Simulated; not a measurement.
# Si2As3: one candidate structure, part 4 of 4

Aim: relax Si2As3 from this start, corundum type (R-3c, No. 167), and see where it ends.

DFT PBE, scalar-relativistic, plane waves, PAW. The steps go on from the part before.

## 5. Variant: dispersion d4

The input, input.yaml:

```yaml
crystal:
  lattice:
    - [3.1793704846, 1.8356104052, 5.6365883741]
    - [-3.1793704846, 1.8356104052, 5.6365883741]
    - [0.0, -3.6712208103, 5.6365883741]
  atoms:
    - { symbol: Si, position: [0.3538068593, 0.3538068593, 0.3538068593] }
    - { symbol: Si, position: [0.1461931407, 0.1461931407, 0.1461931407] }
    - { symbol: Si, position: [0.6461931407, 0.6461931407, 0.6461931407] }
    - { symbol: Si, position: [0.8538068593, 0.8538068593, 0.8538068593] }
    - { symbol: As, position: [0.5472552346, 0.9527447654, 0.25] }
    - { symbol: As, position: [0.25, 0.5472552346, 0.9527447654] }
    - { symbol: As, position: [0.9527447654, 0.25, 0.5472552346] }
    - { symbol: As, position: [0.4527447654, 0.0472552346, 0.75] }
    - { symbol: As, position: [0.75, 0.4527447654, 0.0472552346] }
    - { symbol: As, position: [0.0472552346, 0.75, 0.4527447654] }
basis:
  ecutwfc: 420
kpoints:
  mp_grid: { grid: [6, 6, 6] }
hamiltonian:
  xc: pbe
  dispersion: d4
scf:
  occupations: { method: gaussian, width: 0.1 }
output:
  forces: true
  eigenvalues: true
  stress: true
```

The run is started by

```
$ dft run input.yaml --threads 1 --pin off --max-ram 2560MiB --backend cpu --events-out ev --progress --plain --runs-dir out
```

Standard output (excerpt; [...] marks lines left out):

```text
Warning: RAYON_NUM_THREADS=1 ignored (pool sized by the plan → 1); use --threads N
[...]
Pseudopotentials: kind: paw
Pseudopotential: Si, paw, valence charge 4, recommended cutoff 420 eV (normal), Si.paw
Pseudopotential: As, paw, valence charge 15, recommended cutoff 420 eV (normal), As.paw
Functional definition: PBE
[...]
Crystal: 10 atoms, lattice volume = 197.374 Å³
[...]
  atom   5  As     0.02323882     0.00000000     0.00000000
  atom   6  As    -0.01161941     0.02012541    -0.00000000
  atom   7  As    -0.01161941    -0.02012541     0.00000000
  atom   8  As    -0.02323882    -0.00000000    -0.00000000
[...]
--- Stress (GPa, compression-positive) ---
       -3.298895      -0.000000      -0.000000
       -0.000000      -3.298895      -0.000000
       -0.000000      -0.000000      -3.300462
  P = ⅓ Tr σ = -3.2994 GPa (-32.994 kbar)
--- Band table (eV; the first three rows and the last of 32) ---
[...]
```

It took 25 s on 1 thread of Arm Neoverse V2, shared host; peak memory 0.6 GiB.

```tsv
run	ending	energy change	pressure (GPa)	gap (eV)	force (eV/Å)	cycles	time
step 4	converged	0	0.0	0.00	0.00	-	4.4 min
variant	converged	-421.0 meV/atom (offset of the dispersion model)	-3.3	0.00	0.02	8	25 s
```

Changing the dispersion term moves the energy by -421.0 meV/atom, and the pressure goes from 0.0 to -3.3 GPa and the largest force goes from 0.00 to 0.02 eV/Å. The dispersion term adds attraction between atoms and pulls the pressure down.

## 6. Results

This closing draws on all 4 parts. Changes of volume or cell count from the first structure of part 1.

Formation energies count from the elements, computed with the same settings in runs not shown here.

```
                          quantity                                                                        value
               cell (conventional)  a = 6.359 Å, b = 6.359 Å, c = 16.910 Å, α = 90.00°, β = 90.00°, γ = 120.00°
                       space group                                                               R-3c (No. 167)
                            volume                                                                19.74 Å³/atom
                   gap on the mesh                                                                 none (metal)
formation energy from the elements                                                               +0.210 eV/atom
```

In words: The space group stayed R-3c, and from the first guess the volume went from 18.77 to 19.74 Å³/atom. The formation energy of +0.21 eV/atom is positive, so the elements lie lower than this structure; another structure of the compound can lie lower.
